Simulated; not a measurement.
# K3Ir: a trial structure relaxed, part 3 of 4

The task: take a trial cell of K3Ir to zero force and stress.

DFT PBE, scalar-relativistic, plane waves, PAW. Earlier steps stand in the parts before.

## Step 4: Coarse relaxation, continued

The end of the coarse run is made exact in the group found at a tolerance of 0.06 Å and reduced to its primitive cell.

The input, input.yaml:

```yaml
crystal:
  lattice:
    - [-1.513537524, 2.9360137759, 9.2607253629]
    - [1.513537524, -2.9360137759, 9.2607253629]
    - [1.513537524, 2.9360137759, -9.2607253629]
  atoms:
    - { symbol: K, position: [0.1532974843, 0.6532974843, 0.5] }
    - { symbol: K, position: [0.5, 0.5, 0.0] }
    - { symbol: K, position: [0.8467025157, 0.3467025157, 0.5] }
    - { symbol: Ir, position: [0.0, 0.0, 0.0] }
basis:
  ecutwfc: 420
kpoints:
  mp_grid: { grid: [6, 6, 6] }
hamiltonian:
  xc: pbe
scf:
  occupations: { method: gaussian, width: 0.1 }
  lower_state_search: "off"
output:
  forces: true
  stress: true
  eigenvalues: true
relax:
  adjacent_minimum: "off"
  f_tol: 0.04
  max_steps: 70
  cell: { stress_tol: 0.4 }
```

Run with:

```bash
$ dft run input.yaml --threads 1 --pin off --max-ram 2560MiB --backend cpu --events-out ev --progress --plain --runs-dir out
```

Log, cut to the lines that bear on the results:

```text
[...]
relax step   3: F+E_penalty+E_count = -16546.00337726 eV  Δ(F+E_penalty+E_count) = -7.992e-5 eV  max|allowed force component| = 6.637e-3 eV/Å  Δτ_max = 0.0000 Å  P = +0.117 GPa  Ω = 166.597 Å³  stress off target by 2.84e-1 GPa  SCF on the basis re-selected at this cell (its energy is not [...]
SCF converged after 5 iterations
Free energy (F): -16546.003377 eV
[...]
E sigma→0 (E₀):  -16546.000687 eV
[...]
  cell:  # Å, volume = 166.5973 Å³
    - [-1.5206929620962073, 2.944030362720527, 9.303024594481645]
    - [1.5206929620962073, -2.944030362720527, 9.303024594481645]
    - [1.5206929620962073, 2.944030362720527, -9.303024594481645]
  atoms:
    - { symbol: K, position: [0.15056291559041005, 0.6505629155904099, 0.4999999999999999] }
    - { symbol: K, position: [0.5, 0.5, 0.0] }
    - { symbol: K, position: [0.84943708440959, 0.34943708440959004, 0.5] }
    - { symbol: Ir, position: [0.0, 0.0, 0.0] }
```

Wall time 18 s (1 thread of Intel Xeon 6975P-C (Granite Rapids), shared host); peak memory 0.54 GiB.

## Step 5: Spin check on a coarse mesh

The input, input.yaml:

```yaml
crystal:
  lattice:
    - [-1.5206929621, 2.9440303627, 9.3030245945]
    - [1.5206929621, -2.9440303627, 9.3030245945]
    - [1.5206929621, 2.9440303627, -9.3030245945]
  atoms:
    - { symbol: K, position: [0.1505629156, 0.6505629156, 0.5] }
    - { symbol: K, position: [0.5, 0.5, 0.0] }
    - { symbol: K, position: [0.8494370844, 0.3494370844, 0.5] }
    - { symbol: Ir, position: [0.0, 0.0, 0.0], spin: 1.0 }
basis:
  ecutwfc: 420
kpoints:
  mp_grid: { grid: [6, 6, 6] }
hamiltonian:
  xc: pbe
scf:
  occupations: { method: gaussian, width: 0.1 }
  lower_state_search: "off"
output:
  forces: true
  stress: true
  eigenvalues: true
  populations: true
magnetization:
  spin_polarized: true
```

Run with:

```bash
$ dft run input.yaml --threads 1 --pin off --max-ram 2560MiB --backend cpu --events-out ev --progress --plain --runs-dir out
```

Log, cut to the lines that bear on the results:

```text
[...]
SCF converged after 17 iterations
Magnetization: 0.0000 μB (22.0000 up, 22.0000 down)
Absolute magnetization: 0.0000 μB (∫|ρ↑−ρ↓|, with the PAW one-centre terms)
Spin contamination: 0.0000 ħ² per cell (⟨S²⟩ above its minimum at these occupations)
[...]
        0.000000       0.090935       0.000000
       -0.000000       0.000000      -0.024185
  P = ⅓ Tr σ = 0.1169 GPa (1.169 kbar)
--- Band table (eV; the first three rows and the last of 92) ---
[... band rows left out ...]
[...]
--- Löwdin populations: 4 sites ---
  site symbol       q [e]    m [muB]
     0      K      8.6015     0.0000
     1      K      8.4519     0.0000
     2      K      8.6015     0.0000
     3     Ir     17.8383     0.0000
  spilling = 0.011517 (of n_electrons = 44.000000)
```

Wall time 21 s (1 thread of Intel Xeon 6975P-C (Granite Rapids), shared host); peak memory 0.63 GiB.

Per atom:

```csv
atom,Löwdin electrons
K1,8.60
K2,8.45
K3,8.60
Ir4,17.84
```

The Löwdin counts miss 0.51 of the 44 electrons, which the atomic orbitals do not span, so they are no charges.

The same cell is solved with trial moments on Ir. The largest site moment that stays is 0.00 μB and the cell's total 0.00 μB. The workflow keeps spin only above 0.25 μB on a site, so the next run goes without spin.

(Part 3 of 4 ends here.)
